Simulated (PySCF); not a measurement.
**GeSiH6 (SMILES [SiH3][GeH3]): MP2/def2-SVP**

Aim: the vertical ionisation energy of GeSiH6 at MP2/def2-SVP, from 2 runs. 

The calculation is run with PySCF 2.14.0.

## (1) The structure to begin with

GeSiH6 has 8 atoms, charge 0, and is taken as a singlet. As SMILES, `[SiH3][GeH3]`. The coordinates come from a PBE0-D4/def2-TZVP relaxation.

Bond lengths: Si1–Ge2 2.378 Å, Si1–H3 1.487 Å, Si1–H4 1.487 Å, Si1–H5 1.487 Å, Ge2–H6 1.538 Å, Ge2–H7 1.538 Å, Ge2–H8 1.538 Å. Some angles: Si1–Ge2–H6 110.6°, Si1–Ge2–H7 110.6°, Si1–Ge2–H8 110.6°, Ge2–Si1–H3 110.1°, Ge2–Si1–H4 110.1°, Ge2–Si1–H5 110.1°, H6–Ge2–H7 108.3°, H6–Ge2–H8 108.3°, H7–Ge2–H8 108.3°, H3–Si1–H4 108.8°.

## (2) A single-point energy at MP2/def2-SVP

Contents of run.py:

```python
# [SiH3][GeH3]
from pyscf import gto, scf, mp

mol = gto.M(
    atom='''
Si  -0.516700   0.386500  -1.010200
Ge   0.529700  -0.393800   0.977400
H   -1.894900   0.857200  -0.710900
H   -0.590800  -0.708400  -2.013300
H    0.260800   1.514500  -1.587400
H    0.619100   0.733600   2.019400
H    1.954300  -0.890500   0.679100
H   -0.269300  -1.556200   1.590100
''',
    basis='def2-svp',
    max_memory=1860,
    charge=0,
    verbose=3,
)

hf = scf.RHF(mol)
hf.conv_tol = 1e-10
hf.kernel()
if not hf.converged:
    hf = hf.newton().run(hf.mo_coeff, hf.mo_occ)

pt = mp.MP2(hf, frozen=14).run()
e_tot = pt.e_tot
print('E = %.10f Eh' % e_tot)
```

Launch:

```bash
OMP_NUM_THREADS=1 python run.py
```

Output:

```text
converged SCF energy = -2367.42394221062
E(RMP2) = -2367.77038377842  E_corr = -0.346441567793299
E(SCS-RMP2) = -2367.7703704403  E_corr = -0.346428229681444
E = -2367.7703837784 Eh
```

It took 1.6 s on 1 thread of Arm Neoverse V1, shared host; peak memory 0.17 GiB.

## (3) The doublet cation at the same level

Contents of geometry.xyz:

```xyz
8
GeH6Si
Si    -0.516700     0.386500    -1.010200
Ge     0.529700    -0.393800     0.977400
H     -1.894900     0.857200    -0.710900
H     -0.590800    -0.708400    -2.013300
H      0.260800     1.514500    -1.587400
H      0.619100     0.733600     2.019400
H      1.954300    -0.890500     0.679100
H     -0.269300    -1.556200     1.590100
```

Contents of input.py:

```python
from pyscf import gto, scf, mp

mol = gto.M(
    atom='geometry.xyz',
    verbose=4,
    basis='def2-svp',
    charge=1,
    spin=1,
    max_memory=1860,
)

myscf = scf.UHF(mol)
myscf.conv_tol = 1e-10
myscf.kernel()
if not myscf.converged:
    myscf = myscf.newton().run(myscf.mo_coeff, myscf.mo_occ)

pt = mp.MP2(myscf, frozen=14).run()
e_tot = pt.e_tot
print(f'total energy: {e_tot:.8f} hartree')
```

Launch:

```bash
OMP_NUM_THREADS=1 python input.py
```

Output:

```text
PySCF version 2.14.0

[INPUT] num. atoms = 8
[INPUT] num. electrons = 51
[INPUT] charge = 1
[INPUT] spin (= nelec alpha-beta = 2S) = 1
[INPUT] symmetry False subgroup None
[INPUT] Mole.unit = angstrom
[INPUT] Symbol           X                Y                Z      unit          X                Y                Z       unit  Magmom
[INPUT]  1 Si    -0.516700000000   0.386500000000  -1.010200000000 AA   -0.976421488563   0.730379147144  -1.909001331036 Bohr   0.0
[INPUT]  2 Ge     0.529700000000  -0.393800000000   0.977400000000 AA    1.000987928182  -0.744174147854   1.847018314150 Bohr   0.0
[INPUT]  3 H     -1.894900000000   0.857200000000  -0.710900000000 AA   -3.580842033438   1.619873233977  -1.343406301953 Bohr   0.0
[INPUT]  4 H     -0.590800000000  -0.708400000000  -2.013300000000 AA   -1.116450194393  -1.338681986642  -3.804585606587 Bohr   0.0
[INPUT]  5 H      0.260800000000   1.514500000000  -1.587400000000 AA    0.492840573287   2.861990215654  -2.999751250135 Bohr   0.0
[INPUT]  6 H      0.619100000000   0.733600000000   2.019400000000 AA    1.169929443718   1.386303084981   3.816112935947 Bohr   0.0
[INPUT]  7 H      1.954300000000  -0.890500000000   0.679100000000 AA    3.693091765238  -1.682801113925   1.283313011192 Bohr   0.0
[INPUT]  8 H     -0.269300000000  -1.556200000000   1.590100000000 AA   -0.508903245345  -2.940791795048   3.004853510671 Bohr   0.0

nuclear repulsion = 172.848354276026
number of shells = 38
number of NR pGTOs = 152
number of NR cGTOs = 80
basis = def2-svp
ecp = {}

******** <class 'pyscf.scf.uhf.UHF'> ********
method = UHF
initial guess = minao
damping factor = 0
level_shift factor = 0
DIIS = <class 'pyscf.scf.diis.CDIIS'>
diis_start_cycle = 1
diis_space = 8
diis_damp = 0
SCF conv_tol = 1e-10
SCF conv_tol_grad = None
SCF max_cycles = 50
direct_scf = True
direct_scf_tol = 1e-13
number electrons alpha = 26  beta = 25
Set gradient conv threshold to 1e-05
init E= -2366.39817170077
[... the frontier-level lines of each cycle are left out ...]

cycle= 1 E= -2366.98015581685  delta_E= -0.582  |g|= 0.299  |ddm|= 1.67
cycle= 2 E= -2367.05297200713  delta_E= -0.0728  |g|= 0.126  |ddm|= 0.469
cycle= 3 E= -2367.05981828778  delta_E= -0.00685  |g|= 0.0406  |ddm|= 0.124
cycle= 4 E= -2367.06101715331  delta_E= -0.0012  |g|= 0.0112  |ddm|= 0.0446
cycle= 5 E= -2367.06121569886  delta_E= -0.000199  |g|= 0.00314  |ddm|= 0.0218
cycle= 6 E= -2367.06123782584  delta_E= -2.21e-05  |g|= 0.00108  |ddm|= 0.00807
cycle= 7 E= -2367.06124059254  delta_E= -2.77e-06  |g|= 0.000342  |ddm|= 0.00297
cycle= 8 E= -2367.06124086284  delta_E= -2.7e-07  |g|= 8.06e-05  |ddm|= 0.000961
cycle= 9 E= -2367.06124087912  delta_E= -1.63e-08  |g|= 3.7e-05  |ddm|= 0.000237
cycle= 10 E= -2367.06124088368  delta_E= -4.56e-09  |g|= 1.5e-05  |ddm|= 0.000148
cycle= 11 E= -2367.06124088445  delta_E= -7.69e-10  |g|= 2.59e-06  |ddm|= 8.03e-05
cycle= 12 E= -2367.06124088448  delta_E= -2.96e-11  |g|= 8.05e-07  |ddm|= 9.62e-06
Extra cycle  E= -2367.06124088448  delta_E= 2.27e-12  |g|= 4.8e-07  |ddm|= 1.45e-06
converged SCF energy = -2367.06124088448  <S^2> = 0.75670152  2S+1 = 2.0066903

******** <class 'pyscf.mp.ump2.UMP2'> ********
nocc = (np.int64(12), np.int64(11)), nmo = (66, 66)
frozen orbitals 14
E(UMP2) = -2367.38657114476  E_corr = -0.325330260288953
E(SCS-UMP2) = -2367.38745320718  E_corr = -0.32621232270357
E_corr(same-spin) = -0.0740584495882771
E_corr(oppo-spin) = -0.251271810700676
total energy: -2367.38657114 hartree
```

Run time: 2.4 s. Hardware: 1 thread of Arm Neoverse V1, shared host; peak memory 0.18 GiB.

## (4) Results

At MP2/def2-SVP, 14 core orbitals frozen:

```
                                                                  quantity           value
                                              singlet GeSiH6: total energy  -2367.77038 Eh
                      singlet GeSiH6: dipole moment (Hartree–Fock density)          0.09 D
                       singlet GeSiH6: HOMO energy (Hartree–Fock orbitals)       -10.92 eV
                       singlet GeSiH6: LUMO energy (Hartree–Fock orbitals)         3.88 eV
                     singlet GeSiH6: HOMO–LUMO gap (Hartree–Fock orbitals)        14.80 eV
              singlet GeSiH6: correlation energy (14 core orbitals frozen)      -346.4 mEh
                                              doublet cation: total energy  -2367.38657 Eh
doublet cation: HOMO energy (Hartree–Fock orbitals) (highest over α and β)       -18.29 eV
 doublet cation: LUMO energy (Hartree–Fock orbitals) (lowest over α and β)        -8.86 eV
              doublet cation: correlation energy (14 core orbitals frozen)      -325.3 mEh
                         doublet cation: ⟨S²⟩ of the reference determinant           0.757
                        vertical ionisation energy (to the doublet cation)       10.444 eV
```

The vertical ionisation energy comes to 10.44 eV (1008 kJ/mol).
